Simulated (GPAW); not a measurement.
Crystal: MoSe.

```xyz
2
Lattice="0.0000 2.8929 2.8929 2.8929 0.0000 2.8929 2.8929 2.8929 0.0000" Properties=species:S:1:pos:R:3 pbc="T T T"
Mo    0.0000    0.0000    0.0000
Se    2.8929    2.8929    2.8929
```

The cell was built by a generator and needn't be a form met in nature.

```yaml
Program: GPAW 26.7.0
Task: relaxation of cell and atoms
Functional: PBE
Dispersion: D3(BJ)
Potentials_or_basis: GPAW PAW data sets (gpaw-data 1.2.1)
Cutoff: 600 eV
Basis: pw
k_mesh: 8 × 8 × 8
Occupations: fermi-dirac, width 0.05 eV
Spin: no spin polarisation
```

At the start: pressure -23.7 GPa; volume 24.21 Å³/atom.

**Question.** How do energy, volume and symmetry change on relaxing?

**Answer.** Over 5 steps the energy falls by 616.0 meV/atom and the volume is 17.18 Å³/atom (-29.0 %); space group Fm-3m (No. 225, to 0.05 Å).

Step by step:
```
step  energy change (eV)  largest force (eV/Å)  pressure (GPa)  volume (Å³)
   1              0.0000                0.0000          -23.71        48.42
   2             -0.5193                0.0000          -22.35        44.84
   3             -1.2134                0.0000            5.50        33.22
   4             -1.2291                0.0000           -1.97        34.79
   5             -1.2320                0.0000           -0.09        34.36
```

Final structure:
```
Mo Se
1.0
     0.00000    2.58023    2.58023
     2.58023    0.00000    2.58023
     2.58023    2.58023    0.00000
Mo Se
1 1
Direct
  0.00000 0.00000 0.00000
  0.50000 0.50000 0.50000
```

Caveat: the real-space grid changes only in steps as the cell moves; the volume moved by over 15 % at a fixed basis, so the end points are rough; pairwise dispersion overbinds metals, which lowers pressure and volume.

The PBE+D3(BJ) cell relaxation behind this (2 atoms in its input) needed 41 s of wall time on one thread of AMD EPYC 9R45 (Zen 5). The host was shared with other jobs, which can slow a run.
